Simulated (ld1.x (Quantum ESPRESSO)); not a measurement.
**Os: generating and testing a TM potential**

Task: generate the file, and judge it by its errors in other configurations, its logarithmic derivatives, its ghosts and its cutoff.

Program: ld1.x (Quantum ESPRESSO) 7.5. Reference atom: PBEsol, scalar-relativistic, spherical and spin-unpolarised. All values are calculated.

## Step 1: Settings

The settings as typed:

- element: osmium (Os, Z = 76)
- type: norm-conserving Troullier–Martins (Kleinman–Bylander form)
- frozen core: [Xe] 4f14
- valence charge: 8
- reference configuration: 5d6 6s2 6p0
- partial waves: 6s (bound): rc 2.30 bohr; 6p (bound, empty): rc 3.05 bohr; 5d (bound): rc 2.15 bohr
- local potential: the d channel
- core correction: a·sin(br)/r model core inside 2.10 bohr

## Step 2: Generating the potential

File Os.in:

```
 &input
   title='Os', zed=76., rel=1, dft='PBESOL', iswitch=3,
   config='[Xe] 4f14 5d6 6s2 6p0',
   nld=3, rlderiv=3.30, eminld=-2.0, emaxld=5.0, deld=0.02
 /
 &inputp
   pseudotype=2, tm=.true., lloc=2,
   nlcc=.true., rcore=2.10,
   file_pseudopw='Os.UPF', file_wfcaegen='ae.wfc', file_wfcncgen='nc.wfc', file_beta='beta', file_chi='chi'
 /
3
6S  1  0   2.00   0.00  2.30  2.30  0.0
6P  2  1   0.00   0.00  3.05  3.05  0.0
5D  3  2   6.00   0.00  2.15  2.15  0.0
 &test
   configts(1)='5d6 6s2 6p0'
 /
```

On the command line:

```sh
ld1.x < Os.in > Os.out
```

The output, Os.out (without the banner and most projector matrices):

```text
     Program LD1 v.7.5
     --------------------------- All-electron run ----------------------------

     Os
     scalar relativistic calculation

     atomic number is 76.00
     dft =PBESOL   lsd =0 sic =0 latt =0  beta=0.20 tr2=1.0E-14
     Exchange-correlation= PBESOL
                           (   1   4  10   8   0   0   0)
     mesh =1275 r(mesh) =  98.91557 a.u. xmin = -7.00 dx = 0.01250
     1 Ry =  13.60569312 eV, c = 137.03599908

     n l     nl                  e(Ry)          e(Ha)          e(eV)
     1 0     1S 1( 2.00)     -5428.1758     -2714.0879    -73854.0935
     2 0     2S 1( 2.00)      -945.3856      -472.6928    -12862.6268
     2 1     2P 1( 6.00)      -823.2099      -411.6050    -11200.3415
     3 0     3S 1( 2.00)      -219.9895      -109.9948     -2993.1102
     3 1     3P 1( 6.00)      -184.1242       -92.0621     -2505.1369
     4 0     4S 1( 2.00)       -46.4009       -23.2004      -631.3158
     4 1     4P 1( 6.00)       -34.6380       -17.3190      -471.2743
     3 2     3D 1(10.00)      -144.0654       -72.0327     -1960.1092
     5 0     5S 1( 2.00)        -6.7323        -3.3662       -91.5981
     5 1     5P 1( 6.00)        -3.7382        -1.8691       -50.8611
     4 2     4D 1(10.00)       -20.0430       -10.0215      -272.6991
     4 3     4F 1(14.00)        -3.8235        -1.9118       -52.0217
     5 2     5D 1( 6.00)        -0.4620        -0.2310        -6.2855
     6 0     6S 1( 2.00)        -0.4548        -0.2274        -6.1873
     6 1     6P 1( 0.00)        -0.0906        -0.0453        -1.2329

     final scf error:  2.9E-16 reached in  29 iterations

     Etot =  -34497.821360 Ry,  -17248.910680 Ha, -469366.770842 eV

     Ekin =   38242.691081 Ry,   19121.345541 Ha,  520318.319048 eV
     Encl =  -85517.352213 Ry,  -42758.676107 Ha,-1163522.850902 eV
     Eh   =   13443.271206 Ry,    6721.635603 Ha,  182905.022594 eV
     Exc  =    -666.431434 Ry,    -333.215717 Ha,   -9067.261582 eV

     normalization and overlap integrals

     s(1S/1S) =  1.000000  <r> =   0.0177  <r2> =    0.0004  r(max) =   0.0110
     s(2S/2S) =  1.000000  <r> =   0.0749  <r2> =    0.0066  r(max) =   0.0636
     s(2P/2P) =  1.000000  <r> =   0.0673  <r2> =    0.0055  r(max) =   0.0520
     s(3S/3S) =  1.000000  <r> =   0.1939  <r2> =    0.0430  r(max) =   0.1794
     s(3P/3P) =  1.000000  <r> =   0.1946  <r2> =    0.0439  r(max) =   0.1772
     s(4S/4S) =  1.000000  <r> =   0.4319  <r2> =    0.2106  r(max) =   0.4042
     s(4P/4P) =  1.000000  <r> =   0.4596  <r2> =    0.2402  r(max) =   0.4250
     s(3D/3D) =  1.000000  <r> =   0.1762  <r2> =    0.0364  r(max) =   0.1450
     s(5S/5S) =  1.000000  <r> =   1.0056  <r2> =    1.1355  r(max) =   0.9110
     s(5P/5P) =  1.000000  <r> =   1.1694  <r2> =    1.5497  r(max) =   1.0323
     s(4D/4D) =  1.000000  <r> =   0.4891  <r2> =    0.2769  r(max) =   0.4357
     s(4F/4F) =  1.000000  <r> =   0.5566  <r2> =    0.3823  r(max) =   0.4042
     s(5D/5D) =  1.000000  <r> =   1.8164  <r2> =    3.9945  r(max) =   1.3590
     s(6S/6S) =  1.000000  <r> =   2.9655  <r2> =   10.0668  r(max) =   2.4763
     s(6P/6P) =  1.000000  <r> =   4.6432  <r2> =   25.6773  r(max) =   3.5140

     ------------------------ End of All-electron run ------------------------

     --------------------- Generating NC pseudopotential ---------------------

      Generating local pot.: lloc=2, matching radius rcloc =   2.1500

      Computing core charge for nlcc:

       r > 2.10 : true rho core
       r < 2.10 : rho core = a sin(br)/r    a=   0.88  b=   1.33

      Integrated core pseudo-charge :   1.66

      Wfc   6S  rcut= 2.326  Using Troullier-Martins method

      Wfc   6P  rcut= 3.063  Using Troullier-Martins method

     ------------------- End of pseudopotential generation -------------------

     [... the all-electron block is printed once more ...]


     Computing logarithmic derivative in   3.28063
     Computing logarithmic derivative in   3.28063
     Computing the partial wave expansion
     R is outside the sphere for l=    0 j= 0.00
     R is outside the sphere for l=    1 j= 0.00
       no projector for channel:   2

     ---------------------- Testing the pseudopotential ----------------------

     Os
     scalar relativistic calculation

     atomic number is 76.00   valence charge is  8.00
     dft =PBESOL   lsd =0 sic =0 latt =0  beta=0.20 tr2=1.0E-14
     mesh =1275 r(mesh) =  98.91557 xmin = -7.00 dx = 0.01250

     n l     nl             e AE (Ry)        e PS (Ry)    De AE-PS (Ry)
     3 2     5D   1( 6.00)       -0.46198       -0.46198        0.00000
     1 0     6S   1( 2.00)       -0.45476       -0.45476        0.00000
     2 1     6P   1( 0.00)       -0.09062       -0.09062       -0.00000

     eps = 1.2E-15  iter = 11

     Etot =  -34497.821360 Ry,  -17248.910680 Ha, -469366.770842 eV
     Etotps =   -31.203320 Ry,     -15.601660 Ha,    -424.542802 eV

     Ekin =      24.038487 Ry,      12.019244 Ha,     327.060284 eV
     Encl =     -76.610819 Ry,     -38.305409 Ha,   -1042.343293 eV
     Ehrt =      27.806019 Ry,      13.903010 Ha,     378.320162 eV
     Ecxc =      -7.474307 Ry,      -3.737154 Ha,    -101.693134 eV
     (Ecc =      -0.998962 Ry,      -0.499481 Ha,     -13.591565 eV)
     Epseu=       1.037300 Ry,       0.518650 Ha,      14.113179 eV

     ---------------------- End of pseudopotential test ----------------------
```

Run time: 1.5 s. Hardware: 1 thread of Neoverse-V2, shared host. This counts the later configuration tests of the new file too.

Partial waves on a coarse radial grid (AE all-electron, PS pseudo):

| r (bohr) | 6s AE | 6s PS | 6p AE | 6p PS |
| --- | --- | --- | --- | --- |
| 0.152 | -0.1342 | 0.0140 | -0.0792 | 0.0014 |
| 0.305 | 0.1809 | 0.0295 | 0.1012 | 0.0057 |
| 0.458 | 0.0679 | 0.0477 | 0.0722 | 0.0130 |
| 0.610 | -0.1904 | 0.0703 | -0.0695 | 0.0233 |
| 0.762 | -0.3085 | 0.0991 | -0.1705 | 0.0370 |
| 0.915 | -0.2728 | 0.1365 | -0.1997 | 0.0545 |
| 1.068 | -0.1448 | 0.1839 | -0.1719 | 0.0759 |
| 1.220 | 0.0170 | 0.2418 | -0.1106 | 0.1014 |
| 1.372 | 0.1776 | 0.3098 | -0.0338 | 0.1310 |
| 1.525 | 0.3197 | 0.3848 | 0.0473 | 0.1650 |
| 1.678 | 0.4351 | 0.4608 | 0.1252 | 0.2026 |
| 1.830 | 0.5226 | 0.5300 | 0.1958 | 0.2425 |
| 1.982 | 0.5852 | 0.5865 | 0.2583 | 0.2836 |
| 2.135 | 0.6265 | 0.6266 | 0.3125 | 0.3245 |
| 2.288 | 0.6497 | 0.6497 | 0.3582 | 0.3630 |
| 2.440 | 0.6583 | 0.6583 | 0.3958 | 0.3974 |
| 2.592 | 0.6554 | 0.6554 | 0.4263 | 0.4267 |
| 2.745 | 0.6435 | 0.6435 | 0.4506 | 0.4506 |
| 2.898 | 0.6249 | 0.6249 | 0.4691 | 0.4691 |
| 3.050 | 0.6014 | 0.6014 | 0.4824 | 0.4824 |
| 3.202 | 0.5745 | 0.5745 | 0.4912 | 0.4912 |
| 3.355 | 0.5451 | 0.5451 | 0.4962 | 0.4962 |
| 3.508 | 0.5143 | 0.5143 | 0.4979 | 0.4979 |
| 3.660 | 0.4832 | 0.4832 | 0.4967 | 0.4967 |
| 3.812 | 0.4521 | 0.4521 | 0.4930 | 0.4930 |
| 3.965 | 0.4213 | 0.4213 | 0.4873 | 0.4873 |

## Step 3: Transferability test

File Os.test.in:

```
 &input
   title='Os', zed=76., rel=1, dft='PBESOL', iswitch=2,
   config='[Xe] 4f14 5d6 6s2 6p0'
 /
 &test
   file_pseudo='Os.UPF', nconf=8,
   configts(1)='5d6 6s2 6p0',
   configts(2)='5d6 6s1 6p0',
   configts(3)='5d6 6s0 6p0',
   configts(4)='5d5 6s0 6p0',
   configts(5)='5d7 6s1 6p0',
   configts(6)='5d6 6s0 6p1',
   configts(7)='5d6.5 6s1.5 6p0',
   configts(8)='5d6 6s1.5 6p0'
 /
```

On the command line:

```sh
ld1.x < Os.test.in > Os.test.out
```

Os.test.out, the pseudopotential blocks, each with the warnings that came before it:

```text
     ---------------------- Testing the pseudopotential ----------------------

     Os
     scalar relativistic calculation

     atomic number is 76.00   valence charge is  8.00
     dft =PBESOL   lsd =0 sic =0 latt =0  beta=0.20 tr2=1.0E-14
     mesh =1275 r(mesh) =  98.91557 xmin = -7.00 dx = 0.01250

     n l     nl             e AE (Ry)        e PS (Ry)    De AE-PS (Ry)
     3 2     5D   1( 6.00)       -0.46198       -0.46198        0.00000
     1 0     6S   1( 2.00)       -0.45476       -0.45476        0.00000
     2 1     6P   1( 0.00)       -0.09062       -0.09062       -0.00000

     eps = 1.4E-15  iter = 13

     Etot =  -34497.821361 Ry,  -17248.910680 Ha, -469366.770844 eV
     Etotps =   -31.203321 Ry,     -15.601660 Ha,    -424.542808 eV

     Ekin =      24.038487 Ry,      12.019243 Ha,     327.060277 eV
     Encl =     -76.610819 Ry,     -38.305409 Ha,   -1042.343293 eV
     Ehrt =      27.806019 Ry,      13.903010 Ha,     378.320163 eV
     Ecxc =      -7.474307 Ry,      -3.737154 Ha,    -101.693134 eV
     (Ecc =      -0.998962 Ry,      -0.499481 Ha,     -13.591565 eV)
     Epseu=       1.037300 Ry,       0.518650 Ha,      14.113179 eV

     ---------------------- End of pseudopotential test ----------------------

     Warning: n=2, l=1 expected 0 nodes, found 1
     ---------------------- Testing the pseudopotential ----------------------

     Os
     [...]
     n l     nl             e AE (Ry)        e PS (Ry)    De AE-PS (Ry)
     3 2     5D   1( 6.00)       -1.04243       -1.04156       -0.00087
     1 0     6S   1( 1.00)       -0.96931       -0.97063        0.00132
     2 1     6P   1( 0.00)       -0.51879       -0.51879        0.00000

     eps = 9.2E-16  iter =  9

     Etot =  -34497.114030 Ry,  -17248.557015 Ha, -469357.147125 eV
     Etotps =   -30.495168 Ry,     -15.247584 Ha,    -414.907900 eV
     dEtot_ae =       0.707330 Ry
     dEtot_ps =       0.708153 Ry,   Delta E=      -0.000822 Ry

     [...]
     ---------------------- End of pseudopotential test ----------------------

     ---------------------- Testing the pseudopotential ----------------------

     Os
     [...]
     n l     nl             e AE (Ry)        e PS (Ry)    De AE-PS (Ry)
     3 2     5D   1( 6.00)       -1.68717       -1.68656       -0.00062
     1 0     6S   1( 0.00)       -1.52758       -1.53182        0.00424
     2 1     6P   1( 0.00)       -1.00186       -1.27208        0.27022  !

     eps = 6.6E-15  iter =  7

     Etot =  -34495.868979 Ry,  -17247.934490 Ha, -469340.207344 eV
     Etotps =   -29.247103 Ry,     -14.623552 Ha,    -397.927110 eV
     dEtot_ae =       1.952381 Ry
     dEtot_ps =       1.956218 Ry,   Delta E=      -0.003836 Ry

     [...]
     ---------------------- End of pseudopotential test ----------------------

     ---------------------- Testing the pseudopotential ----------------------

     Os
     [...]
     n l     nl             e AE (Ry)        e PS (Ry)    De AE-PS (Ry)
     3 2     5D   1( 5.00)       -2.57362       -2.58296        0.00934  !
     1 0     6S   1( 0.00)       -2.23323       -2.24026        0.00702  !
     2 1     6P   1( 0.00)       -1.61084       -1.61084        0.00000

     eps = 4.3E-17  iter =  9

     Etot =  -34493.746456 Ry,  -17246.873228 Ha, -469311.328938 eV
     Etotps =   -27.120424 Ry,     -13.560212 Ha,    -368.992164 eV
     dEtot_ae =       4.074905 Ry
     dEtot_ps =       4.082897 Ry,   Delta E=      -0.007992 Ry

     [...]
     ---------------------- End of pseudopotential test ----------------------

     ---------------------- Testing the pseudopotential ----------------------

     Os
     [...]
     n l     nl             e AE (Ry)        e PS (Ry)    De AE-PS (Ry)
     3 2     5D   1( 7.00)       -0.34776       -0.34539       -0.00237
     1 0     6S   1( 1.00)       -0.40180       -0.40416        0.00236
     2 1     6P   1( 0.00)       -0.06900       -0.07046        0.00146

     eps = 9.1E-15  iter = 12

     Etot =  -34497.797311 Ry,  -17248.898656 Ha, -469366.443638 eV
     Etotps =   -31.176380 Ry,     -15.588190 Ha,    -424.176256 eV
     dEtot_ae =       0.024049 Ry
     dEtot_ps =       0.026941 Ry,   Delta E=      -0.002892 Ry

     [...]
     ---------------------- End of pseudopotential test ----------------------

     BEWARE! Errors in PS-KS equations
     Warning: n=1, l=0 expected 0 nodes, found 1
     ---------------------- Testing the pseudopotential ----------------------

     Os
     [...]
     n l     nl             e AE (Ry)        e PS (Ry)    De AE-PS (Ry)
     3 2     5D   1( 6.00)       -1.14708       -1.68656        0.53948  !
     1 0     6S   1( 0.00)       -1.04423       -1.35750        0.31327  !
     2 1     6P   1( 1.00)       -0.58084       -0.58084        0.00000

     eps = 8.4E-15  iter = 19

     Etot =  -34496.657122 Ry,  -17248.328561 Ha, -469350.930565 eV
     Etotps =   -29.827941 Ry,     -14.913970 Ha,    -405.829805 eV
     dEtot_ae =       1.164239 Ry
     dEtot_ps =       1.375380 Ry,   Delta E=      -0.211141 Ry

     [...]
     ---------------------- End of pseudopotential test ----------------------

     ---------------------- Testing the pseudopotential ----------------------

     Os
     [...]
     n l     nl             e AE (Ry)        e PS (Ry)    De AE-PS (Ry)
     3 2     5D   1( 6.50)       -0.40277       -0.40111       -0.00165
     1 0     6S   1( 1.50)       -0.42757       -0.42864        0.00106
     2 1     6P   1( 0.00)       -0.07941       -0.08024        0.00083

     eps = 1.7E-15  iter = 10

     Etot =  -34497.816992 Ry,  -17248.908496 Ha, -469366.711412 eV
     Etotps =   -31.198099 Ry,     -15.599050 Ha,    -424.471768 eV
     dEtot_ae =       0.004368 Ry
     dEtot_ps =       0.005221 Ry,   Delta E=      -0.000853 Ry

     [...]
     ---------------------- End of pseudopotential test ----------------------

     ---------------------- Testing the pseudopotential ----------------------

     Os
     [...]
     n l     nl             e AE (Ry)        e PS (Ry)    De AE-PS (Ry)
     3 2     5D   1( 6.00)       -0.74297       -0.74246       -0.00051
     1 0     6S   1( 1.50)       -0.70537       -0.70589        0.00051
     2 1     6P   1( 0.00)       -0.29555       -0.29575        0.00021

     eps = 3.5E-15  iter = 10

     Etot =  -34497.532054 Ry,  -17248.766027 Ha, -469362.834633 eV
     Etotps =   -30.913788 Ry,     -15.456894 Ha,    -420.603519 eV
     dEtot_ae =       0.289306 Ry
     dEtot_ps =       0.289532 Ry,   Delta E=      -0.000226 Ry

     [...]
     ---------------------- End of pseudopotential test ----------------------
```

1 test gave no usable energy difference (5d6 6s0 6p1).

Excitation and ionisation energies from 5d6 6s2 6p0, with the error of the potential. A star marks tests that logged a warning.

| valence configuration | charge | ΔE all-electron (eV) | error AE − PS (meV) |
| --- | --- | --- | --- |
| 5d6 6s1 6p0 * | +1 | 9.624 | -11 |
| 5d6 6s0 6p0 | +2 | 26.563 | -52 |
| 5d5 6s0 6p0 | +3 | 55.442 | -109 |
| 5d7 6s1 6p0 | 0 | 0.327 | -39 |
| 5d6.5 6s1.5 6p0 | 0 | 0.059 | -12 |
| 5d6 6s1.5 6p0 | +0.5 | 3.936 | -3.1 |

## Step 4: Scattering by logarithmic derivatives

Taken from the files of the generation run. The phase is arctan(r·u′/u) with u = r·R, unwrapped, with energies in Ry. A pole is an energy at which the radial function vanishes at the test radius. The pseudo phase is shifted by a multiple of π to meet the all-electron one at the reference energy. Levels narrower than the energy grid can be missing from the poles. The last column is the largest difference on the grid between −1 and +1 Ry.

```tsv
channel	radius (bohr)	reference (Ry)	poles AE	poles PS	window around the reference with phases within 0.05 rad (Ry)	largest difference near zero (rad)
s	3.28	-0.45	0.38	0.37, 4.65	below 1.8	0.005
p	3.28	-0.09	1.48	-0.63, 1.52	-0.5 to 3.4	3.114
d	3.28	-0.46	-0.31, 3.46	-0.31, 3.45	the whole range	0.000
```

Phases (rad) along the scan:

| E (Ry) | p AE | p PS | d AE | d PS |
| --- | --- | --- | --- | --- |
| -2.00 | 1.331 | 4.468 | 1.351 | 1.351 |
| -1.52 | 1.285 | 4.420 | 1.312 | 1.312 |
| -1.04 | 1.203 | 4.332 | 1.224 | 1.224 |
| -0.56 | 1.008 | 1.061 | -0.004 | -0.004 |
| -0.08 | 0.197 | 0.197 | -1.732 | -1.732 |
| 0.40 | -1.113 | -1.105 | -1.904 | -1.904 |
| 0.88 | -1.430 | -1.423 | -2.184 | -2.184 |
| 1.36 | -1.550 | -1.544 | -3.214 | -3.215 |
| 1.84 | -1.623 | -1.619 | -4.250 | -4.252 |
| 2.32 | -1.689 | -1.686 | -4.518 | -4.519 |
| 2.80 | -1.770 | -1.772 | -4.628 | -4.629 |
| 3.28 | -1.914 | -1.946 | -4.693 | -4.694 |
| 3.76 | -2.363 | -2.674 | -4.742 | -4.743 |
| 4.24 | -3.828 | -4.168 | -4.788 | -4.791 |
| 4.72 | -4.377 | -4.487 | -4.843 | -4.847 |

## Step 5: Plane-wave convergence, by spherical Bessel functions

A separate test, outside the generator: the pseudo-atom's Hamiltonian at the reference potential is diagonalised in spherical Bessel functions j_l(qr) that vanish at 20 bohr, with q² up to the cutoff.

All-electron valence levels (Ry): 6s -0.4548, 6p -0.0906, 5d -0.4620. The lowest levels of each channel (Ry) by cutoff; the last column sums, over occupied levels, occupation times the distance from the level at 400 Ry. A positive value at high cutoff is not a bound level.

| cutoff (Ry) | s #1 | s #2 | p #1 | p #2 | d #1 | f #1 | Σ f·Δε (mRy) |
| --- | --- | --- | --- | --- | --- | --- | --- |
| 8 | -1.6308 | -0.4479 | -0.0905 | 0.0521 | -0.0524 | 0.1133 | 2471.5 |
| 10 | -2.4407 | -0.4494 | -0.0906 | 0.0521 | -0.1341 | 0.1133 | 1977.9 |
| 12 | -3.0689 | -0.4513 | -0.0906 | 0.0521 | -0.2210 | 0.1133 | 1453.0 |
| 18 | -3.8295 | -0.4544 | -0.3639 | -0.0906 | -0.3869 | 0.1133 | 451.1 |
| 21 | -3.9201 | -0.4546 | -0.4965 | -0.0906 | -0.4225 | 0.1133 | 237.2 |
| 25 | -3.9562 | -0.4546 | -0.5905 | -0.0906 | -0.4435 | 0.1133 | 111.0 |
| 30 | -3.9685 | -0.4546 | -0.6212 | -0.0906 | -0.4575 | 0.1133 | 27.2 |
| 35 | -3.9691 | -0.4547 | -0.6287 | -0.0906 | -0.4613 | 0.1133 | 4.3 |
| 40 | -3.9694 | -0.4547 | -0.6296 | -0.0906 | -0.4619 | 0.1133 | 0.6 |
| 45 | -3.9697 | -0.4547 | -0.6297 | -0.0906 | -0.4619 | 0.1133 | 0.5 |
| 50 | -3.9701 | -0.4547 | -0.6298 | -0.0906 | -0.4619 | 0.1133 | 0.4 |
| 400 | -3.9704 | -0.4548 | -0.6303 | -0.0906 | -0.4620 | 0.1133 | 0.0 |

The sum stays within 10 mRy from 35 Ry and within 1 mRy from 40 Ry. The sum leaves out empty levels, which can need more. Ghost test: ghost states, bound below the all-electron valence or empty levels of the same l: s at -54.0 eV, p at -8.6 eV.

## Step 6: Summary of results

| quantity | value |
| --- | --- |
| cutoffs for 10 and 1 mRy, occupied levels | 35 Ry and 40 Ry |
| bound ghosts | s at -54.02 eV, p at -8.58 eV |
| largest test error (AE − PS) | -109 meV, for 5d5 6s0 6p0 (1 test unsolved) |
| largest phase difference near zero energy, channels read | 3.114 rad |

In words: A bound ghost (s, p) makes it unfit for use: electrons can fall into a state that the atom doesn't have. By total energies transferability is fair for so large an energy: the largest error is 109 meV on 55.4 eV, for 5d5 6s0 6p0. That test lies far up in energy; among those under 40 eV, nearer to bonding, the largest error is 52 meV. Of the tests 1 gave no usable energy difference, which is a warning in itself. By its cutoff, 35 Ry for the looser tolerance, it is soft on the atom at that tolerance. The slowest occupied level is 5d: taken alone it needs 35 Ry to come within 1 mRy, against 18 Ry for 6s. Near zero energy the largest phase difference among the channels read is 3.11 rad, in the p channel. A step near π is an extra or missing state, not a misfit of shape. The pseudo curves have a pole with no partner nearby in the atom's: p at -0.63 Ry. All of this concerns the isolated atom, not yet a solid.
